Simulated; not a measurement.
# LaAs: the cost of one run

Program: an electronic-structure code. Level of theory: DFT PBE+D3(BJ), scalar-relativistic, plane waves, PAW. These are calculated values, not measurements.

1 further run of the same task is left out (it didn't finish).

**1. The system as given**

The structure is trigonal, space group P3m1 (No. 156). Conventional cell: a = 5.014 Å, b = 5.014 Å, c = 28.000 Å, α = 90.00°, β = 90.00°, γ = 120.00°. Around La (site symmetry 3m) lie 3 As at 2.91 Å. As (site symmetry 3m) is surrounded by 3 La at 2.91 Å.

As a file:

```
La As
1.0
     5.01415    0.00000    0.00000
    -2.50707    4.34238    0.00000
     0.00000    0.00000   28.00000
La As
1 1
Direct
  0.33333 0.66667 0.50536
  0.66667 0.33333 0.49464
```

**2. A first look at the start**

Along c the cell is not periodic, so the sheet has no images above or below.

Contents of input.yaml:

```yaml
crystal:
  lattice:
    - [5.01415, 0.0, 0.0]
    - [-2.507075, 4.3423812784, 0.0]
    - [0.0, 0.0, 28.0]
  atoms:
    - { symbol: La, position: [0.3333333333, 0.6666666667, 0.5053571429] }
    - { symbol: As, position: [0.6666666667, 0.3333333333, 0.4946428571] }
  periodic: [true, true, false]
basis:
  ecutwfc: 420
kpoints:
  mp_grid: { grid: [6, 6, 1] }
hamiltonian:
  xc: pbe
  dispersion: d3bj
scf:
  occupations: { method: gaussian, width: 0.1 }
output:
  forces: true
  stress: true
  eigenvalues: true
```

Started as:

```bash
dft run input.yaml --threads 2 --pin off --max-ram 5632MiB --backend cpu --events-out ev --progress --plain --runs-dir out
```

Q: Estimate wall time and peak memory on 2 threads of Arm Neoverse V1, shared host.

About 4.1 s, with a peak of 0.63 GiB.
